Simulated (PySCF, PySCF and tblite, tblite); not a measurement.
# C3H6N2O2Si: a path driven as rotation about a bond, and NMR exchange

How fast is rotation about a bond in C3H6N2O2Si (`N[SiH2]Oc1cnco1`), and when do the exchanging lines merge?

Computed with tblite 0.8.0 (tight binding) and PySCF 2.14.0 (DFT, with response routines of our own); each step states its level. Atoms count from 0 throughout.

## 1. The starting structure

14 atoms, charge 0, multiplicity 1; geometry from: force field or distance geometry start.

Bonds of the start (Å): C3–C4 1.40, C3–O7 1.36, C4–H12 1.08, C4–N5 1.37, C6–H13 1.08, C6–O7 1.35, N0–H8 1.01, N0–H9 1.02, N0–Si1 1.69, N5–C6 1.32, O2–C3 1.31, Si1–H10 1.49, Si1–H11 1.47, Si1–O2 1.65.

## 2. GFN2-xTB relaxation, start minimum

The job: settings as JSON, then the geometry in Å.

```
{"job": {"xc": "GFN2-xTB", "basis": "xTB", "kind": "relax"}, "charge": 0, "multiplicity": 1}
N     -2.429700     0.608700     0.986700
Si    -1.835500    -0.634600     0.009600
O     -0.620600     0.021800    -0.895400
C      0.639800     0.010700    -0.530200
C      1.414500    -0.467900     0.528000
N      2.729500    -0.145500     0.308900
C      2.711900     0.498200    -0.839200
O      1.488300     0.631500    -1.397800
H     -1.662900     1.050600     1.481500
H     -2.825400     1.327800     0.381600
H     -1.317000    -1.697500     0.913500
H     -2.941800    -1.118600    -0.830500
H      1.102300    -1.010300     1.411700
H      3.546000     0.924700    -1.379900
```

Run with:

```console
$ OMP_NUM_THREADS=1 python ens_run.py task.json out
```

One launch serves the whole session.

The program printed:

```text
step      E/eV     max force
  0    -686.89876    1.938
  1    -687.01272    0.920
  2    -687.04685    0.625
  3    -687.07595    0.589
  4    -687.11460    0.567
  5    -687.14557    0.555
  6    -687.16823    0.534
  7    -687.18672    0.454
  8    -687.20194    0.373
  9    -687.21349    0.401
 10    -687.22487    0.340
 11    -687.23761    0.321
 12    -687.25066    0.321
 13    -687.26049    0.211
 14    -687.26589    0.193
 15    -687.26925    0.161
 16    -687.27296    0.154
 17    -687.27680    0.142
 18    -687.27945    0.129
 19    -687.28109    0.104
 20    -687.28246    0.116
 21    -687.28388    0.119
 22    -687.28529    0.086
 23    -687.28637    0.091
 24    -687.28719    0.088
 25    -687.28800    0.080
 26    -687.28890    0.080
 27    -687.28963    0.057
 28    -687.29009    0.057
 29    -687.29051    0.067
 30    -687.29115    0.082
 31    -687.29204    0.076
 32    -687.29301    0.097
 33    -687.29377    0.078
 34    -687.29433    0.055
 35    -687.29477    0.050
 36    -687.29522    0.054
 37    -687.29573    0.070
 38    -687.29627    0.058
 39    -687.29673    0.039
 40    -687.29700    0.035
 41    -687.29715    0.042
 42    -687.29729    0.040
 43    -687.29749    0.043
 44    -687.29779    0.049
 45    -687.29809    0.036
 46    -687.29829    0.033
 47    -687.29840    0.028
 48    -687.29851    0.026
 49    -687.29866    0.036
 50    -687.29885    0.033
 51    -687.29907    0.034
 52    -687.29932    0.038
 53    -687.29960    0.036
 54    -687.29988    0.039
 55    -687.30016    0.043
 56    -687.30051    0.052
 57    -687.30100    0.066
 58    -687.30149    0.089
 59    -687.30198    0.080
 60    -687.30243    0.053
 61    -687.30323    0.070
 62    -687.30401    0.099
 63    -687.30558    0.124
 64    -687.30715    0.202
 65    -687.30798    0.066
 66    -687.30911    0.148
 67    -687.30973    0.098
 68    -687.31080    0.091
 69    -687.31290    0.157
 70    -687.31492    0.246
 71    -687.31607    0.322
 72    -687.28998    1.271
 73    -687.31824    0.280
 74    -687.31873    0.218
 75    -687.32042    0.070
 76    -687.32233    0.410
 77    -687.32406    0.402
 78    -687.32735    0.578
 79    -687.32708    0.697
 80    -687.33406    0.411
 81    -687.33900    0.709
 82    -687.34563    0.508
 83    -687.35952    0.780
 84    -687.36127    0.888
 85    -687.36943    0.981
 86    -687.37606    0.443
 87    -687.38710    0.157
 88    -687.39320    0.272
 89    -687.39893    0.504
 90    -687.40382    0.197
 91    -687.40521    0.099
 92    -687.40607    0.087
 93    -687.40758    0.082
 94    -687.40861    0.100
 95    -687.40948    0.095
 96    -687.41002    0.072
 97    -687.41048    0.087
 98    -687.41100    0.083
 99    -687.41159    0.070
100    -687.41210    0.065
101    -687.41248    0.061
102    -687.41272    0.059
103    -687.41292    0.049
104    -687.41313    0.041
105    -687.41337    0.043
106    -687.41363    0.036
107    -687.41387    0.045
108    -687.41407    0.030
109    -687.41421    0.035
110    -687.41432    0.036
111    -687.41445    0.050
112    -687.41454    0.028
113    -687.41460    0.019
114    -687.41464    0.013
115    -687.41467    0.017
116    -687.41472    0.018
117    -687.41477    0.015
118    -687.41481    0.016
119    -687.41485    0.016
120    -687.41489    0.019
121    -687.41493    0.021
122    -687.41499    0.021
123    -687.41504    0.025
124    -687.41509    0.020
125    -687.41513    0.021
126    -687.41518    0.026
127    -687.41525    0.024
128    -687.41534    0.024
129    -687.41548    0.027
130    -687.41567    0.034
131    -687.41587    0.033
132    -687.41605    0.027
133    -687.41618    0.024
134    -687.41630    0.039
135    -687.41641    0.033
136    -687.41650    0.034
137    -687.41657    0.020
138    -687.41661    0.015
139    -687.41664    0.011
140    -687.41666    0.012
141    -687.41667    0.009
142    -687.41668    0.006
143    -687.41669    0.004
144    -687.41669    0.004
145    -687.41669    0.003
```

Gain 0.518 eV; displacement 0.62 Å root mean square.

## 3. Relaxed scan, rotation

The job: settings as JSON, then the geometry in Å.

```
{"job": {"xc": "GFN2-xTB", "basis": "xTB", "coordinate": [["t", [4, 3, 2, 1], 0.5], ["t", [7, 3, 2, 1], 0.5]], "kind": "drive"}, "charge": 0, "multiplicity": 1}
N     -2.040090     0.529335     1.157917
Si    -1.859633    -0.694167    -0.035895
O     -0.559759    -0.324432    -0.967837
C      0.687359    -0.077641    -0.623693
C      1.345669     0.006854     0.566343
N      2.657281     0.298161     0.309933
C      2.741912     0.376245    -0.972121
O      1.578458     0.158545    -1.616016
H     -2.793277     0.471964     1.822627
H     -1.867754     1.492185     0.911974
H     -1.653267    -1.930169     0.711592
H     -2.823657    -0.779891    -1.126434
H      0.967806    -0.118794     1.557646
H      3.618275     0.591333    -1.547488
```

The program printed:

```text
point  coordinate     E/eV
  0    102.500     -687.40730
  1    117.500     -687.39328
  2    132.400     -687.36817
  3    147.500     -687.34029
  4    162.600     -687.32010
  5    177.700     -687.32137
  6    192.800     -687.33387
  7    207.900     -687.35867
  8    222.900     -687.38838
  9    237.900     -687.41540
 10    252.800     -687.43428
 11    267.700     -687.44238
```

The highest point is number 4, 2.0 kcal/mol above the first.

## 4. Nudged elastic band, leg 1

The job, as its differences from that of step 3:

```diff
@@ -1,2 +1,2 @@
-{"job": {"xc": "GFN2-xTB", "basis": "xTB", "coordinate": [["t", [4, 3, 2, 1], 0.5], ["t", [7, 3, 2, 1], 0.5]], "kind": "drive"}, "charge": 0, "multiplicity": 1}
+{"job": {"xc": "GFN2-xTB", "basis": "xTB", "kind": "neb"}, "charge": 0, "multiplicity": 1}
 N     -2.040090     0.529335     1.157917
```

The program printed:

```text
image   E - E0 / eV
  0       0.0000
  1       0.0220
  2       0.0871
  3       0.0861
  4       0.0212
  5      -0.0206
  6      -0.0386
```

The highest point is number 2, 2.0 kcal/mol above the first.

## 5. Saddle search, leg 1

The job: settings as JSON, then the geometry in Å.

```
{"job": {"xc": "GFN2-xTB", "basis": "xTB", "kind": "saddle"}, "charge": 0, "multiplicity": 1}
N     -1.924498     0.672031     0.951815
Si    -1.931667    -0.726878    -0.045978
O     -0.428525    -0.939878    -0.668616
C      0.744683    -0.390970    -0.437127
C      1.585610    -0.336687     0.634439
N      2.700927     0.366532     0.267488
C      2.503086     0.701660    -0.959364
O      1.329206     0.281373    -1.462148
H     -2.710631     0.856218     1.551553
H     -1.553472     1.539288     0.594962
H     -2.235246    -1.851397     0.827632
H     -2.718899    -0.681062    -1.276015
H      1.478443    -0.750245     1.613780
H      3.160983     1.260015    -1.592421
```

The program printed:

```text
step      E/eV     max force
  0    -687.32957   0.0448
  1    -687.32915   0.1711
  2    -687.33056   0.0574
  3    -687.33065   0.0282
  4    -687.33047   0.0752
  5    -687.33067   0.0262
  6    -687.33041   0.0246
  7    -687.32960   0.0565
  8    -687.33019   0.0240
  9    -687.32981   0.0251
 10    -687.32925   0.0245
 11    -687.32820   0.0209
 12    -687.32664   0.0249
 13    -687.32529   0.0427
 14    -687.32453   0.0436
 15    -687.32443   0.0634
 16    -687.32522   0.0394
 17    -687.32685   0.0661
 18    -687.32895   0.0639
 19    -687.33223   0.1198
 20    -687.33031   0.0127
 21    -687.33239   0.0197
 22    -687.33470   0.0402
 23    -687.33722   0.0439
 24    -687.33996   0.0439
 25    -687.34293   0.0333
 26    -687.34725   0.0332
 27    -687.35166   0.0613
 28    -687.35629   0.0434
 29    -687.35874   0.1359
 30    -687.35552   0.0390
 31    -687.35751   0.0283
 32    -687.36004   0.0699
 33    -687.35865   0.0158
 34    -687.36033   0.0263
 35    -687.36201   0.0314
 36    -687.36365   0.0233
 37    -687.36593   0.0475
 38    -687.36455   0.0127
 39    -687.36584   0.0163
 40    -687.36693   0.0164
 41    -687.36818   0.0154
 42    -687.36940   0.0402
 43    -687.36876   0.0068
 44    -687.36941   0.0136
 45    -687.36987   0.0132
 46    -687.37014   0.0078
 47    -687.37021   0.0088
 48    -687.37022   0.0000
lowest wavenumbers (cm-1): -37.1 46.8 97.1 203.7 249.9 334.6
```

Point group C1; 1 imaginary mode, 37i cm⁻¹, carried by O7, C4, N0, O2. It was not shown to link both ends.

## 6. Saddle search, leg 1

The job: settings as JSON, then the geometry in Å.

```
{"job": {"xc": "GFN2-xTB", "basis": "xTB", "kind": "saddle"}, "charge": 0, "multiplicity": 1}
N     -1.927533     0.681014     0.946999
Si    -1.936406    -0.715643    -0.055992
O     -0.411574    -0.998149    -0.596798
C      0.750467    -0.410569    -0.409626
C      1.623301    -0.363124     0.635926
N      2.716140     0.362754     0.249496
C      2.477510     0.715640    -0.965132
O      1.292951     0.288237    -1.440405
H     -2.723881     0.873949     1.531401
H     -1.543995     1.545612     0.596609
H     -2.282905    -1.834856     0.806357
H     -2.692137    -0.645758    -1.306976
H      1.541369    -0.788518     1.612372
H      3.116695     1.289411    -1.604229
```

The program printed:

```text
step      E/eV     max force
  0    -687.32010   0.0814
  1    -687.32115   0.1742
  2    -687.32155   0.0584
  3    -687.32230   0.0803
  4    -687.32249   0.0921
  5    -687.32214   0.0377
  6    -687.32285   0.0771
  7    -687.32261   0.0162
  8    -687.32295   0.0399
  9    -687.32283   0.0132
 10    -687.32304   0.0106
 11    -687.32337   0.0116
 12    -687.32390   0.0193
 13    -687.32457   0.0182
 14    -687.32565   0.0305
 15    -687.32691   0.0347
 16    -687.32847   0.0187
 17    -687.33080   0.0595
 18    -687.32942   0.0097
 19    -687.33084   0.0187
 20    -687.33235   0.0220
 21    -687.33403   0.0120
 22    -687.33649   0.0348
 23    -687.33501   0.0114
 24    -687.33643   0.0132
 25    -687.33792   0.0142
 26    -687.33948   0.0134
 27    -687.34173   0.0210
 28    -687.34410   0.0245
 29    -687.34657   0.0222
 30    -687.35007   0.0258
 31    -687.35344   0.0212
 32    -687.35812   0.0513
 33    -687.35477   0.0153
 34    -687.35706   0.0212
 35    -687.35880   0.0287
 36    -687.36045   0.0210
 37    -687.36281   0.0550
 38    -687.36133   0.0137
 39    -687.36268   0.0214
 40    -687.36405   0.0231
 41    -687.36529   0.0158
 42    -687.36694   0.0287
 43    -687.36826   0.0248
 44    -687.36945   0.0519
 45    -687.36885   0.0081
 46    -687.36947   0.0100
 47    -687.36992   0.0140
 48    -687.37016   0.0136
 49    -687.37021   0.0062
 50    -687.37022   0.0030
lowest wavenumbers (cm-1): -37.2 46.9 97.3 204.2 250.7 334.6
```

Point group C1; 1 imaginary mode, 37i cm⁻¹, carried by O7, C4, N0, O2. It was not shown to link both ends.

## 7. Shieldings, start: PBE0/pcSseg-1

The job: settings as JSON, then the geometry in Å.

```
{"job": {"kind": "nmr", "xc": "PBE0", "basis": "pcSseg-1", "pop": false}, "charge": 0, "multiplicity": 1}
N     -2.040090     0.529335     1.157917
Si    -1.859633    -0.694167    -0.035895
O     -0.559759    -0.324432    -0.967837
C      0.687359    -0.077641    -0.623693
C      1.345669     0.006854     0.566343
N      2.657281     0.298161     0.309933
C      2.741912     0.376245    -0.972121
O      1.578458     0.158545    -1.616016
H     -2.793277     0.471964     1.822627
H     -1.867754     1.492185     0.911974
H     -1.653267    -1.930169     0.711592
H     -2.823657    -0.779891    -1.126434
H      0.967806    -0.118794     1.557646
H      3.618275     0.591333    -1.547488
```

The program printed:

```text
coarse grid: 12904 points
cycle   1  E = -666.6298262178  dE =  1.656e+00  |g| = 8.082e-01  |ddm| = 3.559e+00
cycle   2  E = -666.5221638296  dE =  1.077e-01  |g| = 1.114e+00  |ddm| = 1.251e+00
cycle   3  E = -666.7503274297  dE = -2.282e-01  |g| = 9.647e-02  |ddm| = 7.656e-01
cycle   4  E = -666.7513506690  dE = -1.023e-03  |g| = 6.646e-02  |ddm| = 9.807e-02
cycle   5  E = -666.7521848600  dE = -8.342e-04  |g| = 1.209e-02  |ddm| = 4.617e-02
cycle   6  E = -666.7522077816  dE = -2.292e-05  |g| = 6.064e-03  |ddm| = 1.273e-02
cycle   7  E = -666.7522158857  dE = -8.104e-06  |g| = 1.500e-03  |ddm| = 5.678e-03
final grid: 122184 points
cycle   8  E = -666.8145711808  dE = -1.058e-05  |g| = 1.480e-02  |ddm| = 2.232e-02
cycle   9  E = -666.8144832493  dE =  8.793e-05  |g| = 2.578e-02  |ddm| = 2.572e-02
cycle  10  E = -666.8146095141  dE = -1.263e-04  |g| = 2.527e-03  |ddm| = 1.816e-02
cycle  11  E = -666.8146109771  dE = -1.463e-06  |g| = 3.916e-04  |ddm| = 2.053e-03
cycle  12  E = -666.8146110044  dE = -2.736e-08  |g| = 1.370e-04  |ddm| = 3.886e-04
cycle  13  E = -666.8146110079  dE = -3.455e-09  |g| = 5.275e-05  |ddm| = 1.288e-04
cycle  14  E = -666.8146110084  dE = -5.109e-10  |g| = 1.391e-05  |ddm| = 4.118e-05
converged SCF energy = -666.8146110084

GIAO shielding tensors (ppm)
atom      isotropic    diamagn.    paramagn.     s11        s22        s33       span
  0 N      249.364     319.221     -69.857    210.388    258.573    279.131     68.744
  1 Si     377.741     880.562    -502.820    358.289    370.089    404.846     46.557
  2 O      235.006     399.220    -164.214    167.415    227.045    310.559    143.143
  3 C       23.447     252.042    -228.595    -45.927     43.605     72.663    118.589
  4 C       78.267     257.893    -179.626     24.068     73.435    137.298    113.230
  5 N      -37.619     331.201    -368.821   -245.834   -100.092    233.068    478.903
  6 C       41.933     252.941    -211.008    -37.799     71.821     91.778    129.577
  7 O       15.864     398.838    -382.974    -91.718    -48.337    187.648    279.366
  8 H       31.426      29.655       1.770     24.784     26.262     43.231     18.447
  9 H       31.038      33.028      -1.990     24.001     28.351     40.760     16.759
 10 H       26.422      30.035      -3.613     23.578     24.225     31.462      7.884
 11 H       26.393      29.185      -2.792     22.115     24.918     32.146     10.030
 12 H       25.033      34.027      -8.994     21.350     25.368     28.380      7.030
 13 H       24.465      27.817      -3.352     20.469     24.930     27.997      7.528
```

Run time: 15 s. Hardware: 1 thread of Intel Xeon 6975P-C, shared host; peak memory 0.78 GiB.

This run: HOMO -6.49 eV, LUMO 0.28 eV; dipole 3.23 D.

[end of part 1 of 2]
